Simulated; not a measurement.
# Filling a hard-walled sphere of radius 8.57 bohr*, with a point charge of +1 at the centre, 1 to 8 electrons, part 2 of 2

a radial solver, non-relativistic spin-polarised Kohn-Sham, LDA (Slater exchange, Perdew-Wang correlation), spherically averaged shells. Earlier steps stand in the parts before.

**7. 6 electrons**

Trying: add 2s up. Settings of this run:

```ini
kind = hard wall
xc = PW
radius = 8.57  # bohr
z = 1  # e
electrons = 6
background = 0  # e
configuration = 1s2 1p(up 3, down 0) 2s(up 1, down 0)
```

Results of the run (chosen fields of its result record, rounded):

```text
{
  "status": "converged",
  "energy_total [hartree]": 1.49757638,
  "energy_kinetic [hartree]": 1.142969,
  "energy_external [hartree]": -2.021911,
  "energy_hartree [hartree]": 3.376185,
  "energy_xc [hartree]": -0.9996664,
  "energy_background [hartree]": 0.0,
  "orbitals [level, occupation, hartree, mean radius in bohr]": [
    ["1s up", 1, 0.699117, 3.46239],
    ["1p up", 3, 0.775144, 5.69033],
    ["2s up", 1, 0.792633, 4.06012],
    ["1s down", 1, 0.749192, 4.27241]
  ],
  "r2_mean [bohr^2]": 27.1673,
  "mag [bohr magneton]": 4,
  "err": 3.9e-10
}
```

Trying: add 1p down. Changed: configuration = 1s2 1p(up 3, down 1).

Result:

```text
{
  "status": "converged",
  "energy_total [hartree]": 1.50815101,
  "energy_kinetic [hartree]": 1.032943,
  "energy_external [hartree]": -1.909426,
  "energy_hartree [hartree]": 3.329802,
  "energy_xc [hartree]": -0.9451684,
  "energy_background [hartree]": 0.0,
  "orbitals [level, occupation, hartree, mean radius in bohr]": [
    ["1s up", 1, 0.706764, 3.66656],
    ["1p up", 3, 0.779748, 5.67086],
    ["1s down", 1, 0.703637, 2.73132],
    ["1p down", 1, 0.802151, 5.65893]
  ],
  "r2_mean [bohr^2]": 27.20276,
  "mag [bohr magneton]": 2,
  "err": 6.1e-10
}
```

Trying: add 2s down. Changed: configuration = 1s2 1p(up 3, down 0) 2s(up 0, down 1).

Result:

```text
{
  "status": "converged",
  "energy_total [hartree]": 1.50967383,
  "energy_kinetic [hartree]": 1.150525,
  "energy_external [hartree]": -2.001023,
  "energy_hartree [hartree]": 3.348015,
  "energy_xc [hartree]": -0.9878427,
  "energy_background [hartree]": 0.0,
  "orbitals [level, occupation, hartree, mean radius in bohr]": [
    ["1s up", 1, 0.719759, 4.60225],
    ["1p up", 3, 0.776124, 5.68069],
    ["1s down", 1, 0.70231, 2.63745],
    ["2s down", 1, 0.805014, 4.80068]
  ],
  "r2_mean [bohr^2]": 27.45161,
  "mag [bohr magneton]": 2,
  "err": 1.4e-10
}
```

Trying: move 2s up to 1p down: the same state as a run above.

| candidate | configuration | above the lowest (hartree*) |
| --- | --- | --- |
| add 2s up | 1s2 1p(up 3, down 0) 2s(up 1, down 0) | lowest |
| add 1p down | 1s2 1p(up 3, down 1) | 0.0106 |
| add 2s down | 1s2 1p(up 3, down 0) 2s(up 0, down 1) | 0.0121 |
| move 2s up to 1p down | 1s2 1p(up 3, down 1) | 0.0106 |

Lowest: 1s2 1p(up 3, down 0) 2s(up 1, down 0).

From the same record, its empty bound levels (hartree) and its density (bohr, e/bohr³):

```text
empty: [["1d up", 0.84432], ["1f up", 0.93552], ["2p up", 1.0729], ["1g up", 1.0472], ["1p down", 0.81141], ["1d down", 0.88078], ["2s down", 0.85859], ["1f down", 0.97182], ["2p down", 1.104], ["1g down", 1.0831]]
r: [0.2085, 0.6368, 1.065, 1.494, 1.922, 2.35, 2.779, 3.207, 3.635, 4.064, 4.492, 4.92, 5.349, 5.777, 6.205, 6.634, 7.062, 7.491, 7.919, 8.347]
n: [0.209, 0.09052, 0.04101, 0.01965, 0.01017, 0.00586, 0.003937, 0.00318, 0.003011, 0.003139, 0.00338, 0.003594, 0.003663, 0.0035, 0.00307, 0.002407, 0.001626, 0.0008804, 0.0003212, 3.625e-05]
```

**8. N = 7**

Trying: add 1p down. Settings of this run:

```ini
kind = hard wall
xc = PW
radius = 8.57  # bohr
z = 1  # e
electrons = 7
background = 0  # e
configuration = 1s2 1p(up 3, down 1) 2s(up 1, down 0)
```

Results of the run (chosen fields of its result record, rounded):

```text
{
  "status": "converged",
  "energy_total [hartree]": 2.37438396,
  "energy_kinetic [hartree]": 1.323305,
  "energy_external [hartree]": -2.15169,
  "energy_hartree [hartree]": 4.353612,
  "energy_xc [hartree]": -1.150843,
  "energy_background [hartree]": 0.0,
  "orbitals [level, occupation, hartree, mean radius in bohr]": [
    ["1s up", 1, 0.846968, 3.4069],
    ["1p up", 3, 0.921488, 5.77046],
    ["2s up", 1, 0.934207, 4.14411],
    ["1s down", 1, 0.889338, 4.69779],
    ["1p down", 1, 0.943016, 5.77451]
  ],
  "r2_mean [bohr^2]": 29.21438,
  "mag [bohr magneton]": 3,
  "err": 4.3e-10
}
```

Trying: add 1d up. Changed: configuration = 1s2 1p(up 3, down 0) 1d(up 1, down 0) 2s(up 1, down 0).

Result:

```text
{
  "status": "converged",
  "energy_total [hartree]": 2.40977784,
  "energy_kinetic [hartree]": 1.404649,
  "energy_external [hartree]": -2.16114,
  "energy_hartree [hartree]": 4.348809,
  "energy_xc [hartree]": -1.182541,
  "energy_background [hartree]": 0.0,
  "orbitals [level, occupation, hartree, mean radius in bohr]": [
    ["1s up", 1, 0.844222, 3.67737],
    ["1p up", 3, 0.9133, 5.77492],
    ["1d up", 1, 0.980218, 6.02119],
    ["2s up", 1, 0.931725, 3.90272],
    ["1s down", 1, 0.897799, 4.47695]
  ],
  "r2_mean [bohr^2]": 29.37426,
  "mag [bohr magneton]": 5,
  "err": 5.6e-10
}
```

Trying: add 2s down. Changed: configuration = 1s2 1p(up 3, down 0) 2s2.

Result:

```text
{
  "status": "converged",
  "energy_total [hartree]": 2.44679375,
  "energy_kinetic [hartree]": 1.435471,
  "energy_external [hartree]": -2.390197,
  "energy_hartree [hartree]": 4.596246,
  "energy_xc [hartree]": -1.194727,
  "energy_background [hartree]": 0.0,
  "orbitals [level, occupation, hartree, mean radius in bohr]": [
    ["1s up", 1, 0.886843, 5.39989],
    ["1p up", 3, 0.928546, 5.87175],
    ["2s up", 1, 1.04333, 2.75969],
    ["1s down", 1, 0.913983, 5.23622],
    ["2s down", 1, 1.04991, 2.83859]
  ],
  "r2_mean [bohr^2]": 27.78226,
  "mag [bohr magneton]": 3,
  "err": 7.5e-10
}
```

Trying: move 2s up to 1p down. Changed: configuration = 1s2 1p(up 3, down 2).

Result:

```text
{
  "status": "converged",
  "energy_total [hartree]": 2.37753601,
  "energy_kinetic [hartree]": 1.198721,
  "energy_external [hartree]": -2.038377,
  "energy_hartree [hartree]": 4.317185,
  "energy_xc [hartree]": -1.099994,
  "energy_background [hartree]": 0.0,
  "orbitals [level, occupation, hartree, mean radius in bohr]": [
    ["1s up", 1, 0.856385, 3.65785],
    ["1p up", 3, 0.926955, 5.7578],
    ["1s down", 1, 0.85267, 3.04523],
    ["1p down", 2, 0.937021, 5.75134]
  ],
  "r2_mean [bohr^2]": 29.16558,
  "mag [bohr magneton]": 1,
  "err": 5.6e-10
}
```

| candidate | configuration | above the lowest (hartree*) |
| --- | --- | --- |
| add 1p down | 1s2 1p(up 3, down 1) 2s(up 1, down 0) | lowest |
| add 1d up | 1s2 1p(up 3, down 0) 1d(up 1, down 0) 2s(up 1, down 0) | 0.0354 |
| add 2s down | 1s2 1p(up 3, down 0) 2s2 | 0.0724 |
| move 2s up to 1p down | 1s2 1p(up 3, down 2) | 0.00315 |

Kept: 1s2 1p(up 3, down 1) 2s(up 1, down 0).

**9. N = 8**

Trying: add 1p down. Settings of this run:

```ini
kind = hard wall
xc = PW
radius = 8.57  # bohr
z = 1  # e
electrons = 8
background = 0  # e
configuration = 1s2 1p(up 3, down 2) 2s(up 1, down 0)
```

Results of the run (chosen fields of its result record, rounded):

```text
{
  "status": "converged",
  "energy_total [hartree]": 3.38469573,
  "energy_kinetic [hartree]": 1.51894,
  "energy_external [hartree]": -2.288663,
  "energy_hartree [hartree]": 5.476653,
  "energy_xc [hartree]": -1.322235,
  "energy_background [hartree]": 0.0,
  "orbitals [level, occupation, hartree, mean radius in bohr]": [
    ["1s up", 1, 0.995593, 3.42252],
    ["1p up", 3, 1.06733, 5.84336],
    ["2s up", 1, 1.07745, 4.16587],
    ["1s down", 1, 1.03012, 5.02103],
    ["1p down", 2, 1.07796, 5.85248]
  ],
  "r2_mean [bohr^2]": 30.84574,
  "mag [bohr magneton]": 2,
  "err": 4.1e-10
}
```

Trying: add 1d up. Changed: configuration = 1s2 1p(up 3, down 1) 1d(up 1, down 0) 2s(up 1, down 0).

Result:

```text
{
  "status": "converged",
  "energy_total [hartree]": 3.43057353,
  "energy_kinetic [hartree]": 1.596595,
  "energy_external [hartree]": -2.292362,
  "energy_hartree [hartree]": 5.466877,
  "energy_xc [hartree]": -1.340536,
  "energy_background [hartree]": 0.0,
  "orbitals [level, occupation, hartree, mean radius in bohr]": [
    ["1s up", 1, 0.991358, 3.64301],
    ["1p up", 3, 1.05886, 5.8465],
    ["1d up", 1, 1.12395, 6.07585],
    ["2s up", 1, 1.07311, 3.96338],
    ["1s down", 1, 1.03674, 4.87148],
    ["1p down", 1, 1.08697, 5.84211]
  ],
  "r2_mean [bohr^2]": 31.00001,
  "mag [bohr magneton]": 4,
  "err": 1.5e-11
}
```

Trying: add 2s down. Changed: configuration = 1s2 1p(up 3, down 1) 2s2.

Result:

```text
{
  "status": "converged",
  "energy_total [hartree]": 3.47189864,
  "energy_kinetic [hartree]": 1.627535,
  "energy_external [hartree]": -2.540964,
  "energy_hartree [hartree]": 5.740928,
  "energy_xc [hartree]": -1.355601,
  "energy_background [hartree]": 0.0,
  "orbitals [level, occupation, hartree, mean radius in bohr]": [
    ["1s up", 1, 1.03546, 5.55014],
    ["1p up", 3, 1.07458, 5.94546],
    ["2s up", 1, 1.19844, 2.67748],
    ["1s down", 1, 1.05187, 5.47611],
    ["1p down", 1, 1.09221, 5.9427],
    ["2s down", 1, 1.20184, 2.69826]
  ],
  "r2_mean [bohr^2]": 29.40338,
  "mag [bohr magneton]": 2,
  "err": 5.2e-10
}
```

Trying: move 2s up to 1p down. Changed: configuration = 1s2 1p6.

Result:

```text
{
  "status": "converged",
  "energy_total [hartree]": 3.38263926,
  "energy_kinetic [hartree]": 1.379851,
  "energy_external [hartree]": -2.167801,
  "energy_hartree [hartree]": 5.442895,
  "energy_xc [hartree]": -1.272306,
  "energy_background [hartree]": 0.0,
  "orbitals [level, occupation, hartree, mean radius in bohr]": [
    ["1s up", 1, 1.00204, 3.49498],
    ["1p up", 3, 1.07327, 5.8321],
    ["1s down", 1, 1.00204, 3.49498],
    ["1p down", 3, 1.07327, 5.8321]
  ],
  "r2_mean [bohr^2]": 30.78293,
  "mag [bohr magneton]": 0,
  "err": 1.3e-10,
  "alpha [bohr^3]": 391.2819
}
```

Trying: move 1p up to 2s up. Changed: configuration = 1s2 1p(up 2, down 3) 2s(up 1, down 0).

Result:

```text
{
  "status": "converged",
  "energy_total [hartree]": 3.38705846,
  "energy_kinetic [hartree]": 1.522233,
  "energy_external [hartree]": -2.285905,
  "energy_hartree [hartree]": 5.471473,
  "energy_xc [hartree]": -1.320743,
  "energy_background [hartree]": 0.0,
  "orbitals [level, occupation, hartree, mean radius in bohr]": [
    ["1s up", 1, 0.99787, 3.176],
    ["1p up", 2, 1.07507, 5.83946],
    ["2s up", 1, 1.08102, 4.395],
    ["1s down", 1, 1.02229, 5.08179],
    ["1p down", 3, 1.0692, 5.85174]
  ],
  "r2_mean [bohr^2]": 30.89062,
  "mag [bohr magneton]": 0,
  "err": 1.4e-09
}
```

Trying: move 1p down to 2s down. Changed: configuration = 1s2 1p(up 3, down 2) 2s(up 0, down 1).

Result:

```text
{
  "status": "converged",
  "energy_total [hartree]": 3.38705846,
  "energy_kinetic [hartree]": 1.522233,
  "energy_external [hartree]": -2.285905,
  "energy_hartree [hartree]": 5.471473,
  "energy_xc [hartree]": -1.320743,
  "energy_background [hartree]": 0.0,
  "orbitals [level, occupation, hartree, mean radius in bohr]": [
    ["1s up", 1, 1.02229, 5.08179],
    ["1p up", 3, 1.0692, 5.85174],
    ["1s down", 1, 0.99787, 3.176],
    ["1p down", 2, 1.07507, 5.83946],
    ["2s down", 1, 1.08102, 4.395]
  ],
  "r2_mean [bohr^2]": 30.89062,
  "mag [bohr magneton]": 0,
  "err": 1.4e-09
}
```

| candidate | configuration | above the lowest (hartree*) |
| --- | --- | --- |
| add 1p down | 1s2 1p(up 3, down 2) 2s(up 1, down 0) | 0.00206 |
| add 1d up | 1s2 1p(up 3, down 1) 1d(up 1, down 0) 2s(up 1, down 0) | 0.0479 |
| add 2s down | 1s2 1p(up 3, down 1) 2s2 | 0.0893 |
| move 2s up to 1p down | 1s2 1p6 | lowest |
| move 1p up to 2s up | 1s2 1p(up 2, down 3) 2s(up 1, down 0) | 0.00442 |
| move 1p down to 2s down | 1s2 1p(up 3, down 2) 2s(up 0, down 1) | 0.00442 |

The series goes on from 1s2 1p6.

**10. The series side by side**

| N | configuration | unpaired | chemical potential (hartree*) | addition energy (hartree*) | rms radius (bohr*) |
| --- | --- | --- | --- | --- | --- |
| 1 | 1s(up 1, down 0) | 1 | -0.4787 | 0.452 | 1.84 |
| 2 | 1s2 | 0 | -0.02623 | 0.317 | 2.83 |
| 3 | 1s2 1p(up 1, down 0) | 1 | 0.2912 | 0.132 | 4.06 |
| 4 | 1s2 1p(up 2, down 0) | 2 | 0.4234 | 0.139 | 4.62 |
| 5 | 1s2 1p(up 3, down 0) | 3 | 0.5621 | 0.164 | 4.97 |
| 6 | 1s2 1p(up 3, down 0) 2s(up 1, down 0) | 4 | 0.7257 | 0.151 | 5.21 |
| 7 | 1s2 1p(up 3, down 1) 2s(up 1, down 0) | 3 | 0.8768 | 0.131 | 5.41 |
| 8 | 1s2 1p6 | 0 | 1.008 | - | 5.55 |

Chemical potential E(N) - E(N-1); addition energy E(N+1) + E(N-1) - 2E(N).

Density of N = 8:

r (bohr*), 4πr² × density and a bar:
```
     0.22       0.10 #
     0.86       0.42 ######
     1.50       0.44 ######
     2.15       0.38 #####
     2.79       0.40 #####
     3.43       0.54 #######
     4.07       0.84 ###########
     4.71       1.31 ##################
     5.35       1.85 #########################
     6.00       2.23 ##############################
     6.64       2.12 ############################
     7.28       1.39 ###################
     7.92       0.45 ######
     8.56       0.00
```

**11. Outcome**

The summary covers parts 1 to 2.

| quantity | value |
| --- | --- |
| closed shells at N | 2 and 8 |
| largest addition energy | 0.452 hartree* at N = 1 (of N = 1 to 7) |
| most unpaired electrons | 4 at N = 6 |
| polarisability at N = 2 | 56.55 bohr*³ |
| configuration at N = 8 | 1s2 1p6 |

What this shows: Shells close at N = 2 and 8. The largest moment in range is 4, first at N = 6: exchange favours parallel spins in open shells. Only a few candidates are tried at each count, so a lower state may have been missed.
